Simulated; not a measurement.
# Rb: the cost of one run

Program: an electronic-structure code. Level of theory: DFT PBE+D3(BJ), scalar-relativistic, plane waves, PAW. These are calculated values, not measurements.

## (1) Starting point

Symmetry: P2_1/m, No. 11, monoclinic system. The conventional cell has a = 5.740 Å, b = 4.640 Å, c = 33.029 Å, α = 90.00°, β = 90.00°, γ = 90.00°. Rb (site symmetry m) is surrounded by 2 Rb at 3.56 Å.

As a file:

```
CELL_PARAMETERS angstrom
4.64000 0.00000 0.00000
0.00000 5.74000 0.00000
0.00000 0.00000 33.02932
ATOMIC_POSITIONS crystal
Rb 0.75000 0.04700 0.27249
Rb 0.25000 0.95300 0.35270
Rb 0.25000 0.45300 0.45989
Rb 0.75000 0.54700 0.54011
Rb 0.75000 0.04700 0.64730
Rb 0.25000 0.95300 0.72751
```

Slab cut from the bulk at the bulk's listed lattice constants, lower half held.

## (2) Relaxing the atoms

input.yaml

```yaml
crystal:
  lattice:
    - [4.64, 0.0, 0.0]
    - [0.0, 5.74, 0.0]
    - [0.0, 0.0, 33.0293202496]
  atoms:
    - { symbol: Rb, position: [0.75, 0.047, 0.2724851717] }
    - { symbol: Rb, position: [0.25, 0.953, 0.3526963311] }
    - { symbol: Rb, position: [0.25, 0.453, 0.4598944203] }
    - { symbol: Rb, position: [0.75, 0.547, 0.5401055797] }
    - { symbol: Rb, position: [0.75, 0.047, 0.6473036689] }
    - { symbol: Rb, position: [0.25, 0.953, 0.7275148283] }
basis:
  ecutwfc: 420.0
  fft_grid_basis: typed
kpoints:
  mp_grid: { grid: [6, 5, 1] }
hamiltonian:
  xc: pbe
  dispersion: d3bj
scf:
  occupations: { method: gaussian, width: 0.1 }
output:
  forces: true
  eigenvalues: true
efield:
  axis: 3
  dipole_correction: true
  ramp_width: 0.04
relax:
  adjacent_minimum: "off"
  f_tol: 0.04
  max_steps: 40
  constraints: [{ sites: [0, 1, 2] }]
```

On the command line:

```sh
$ dft run input.yaml --threads 1 --pin off --max-ram 2211MiB --backend cpu --events-out ev --progress --plain --runs-dir out
```

What time and memory should one allow on 1 thread of Arm Neoverse N1, shared host?

About 15 min, with a peak of 0.78 GiB.
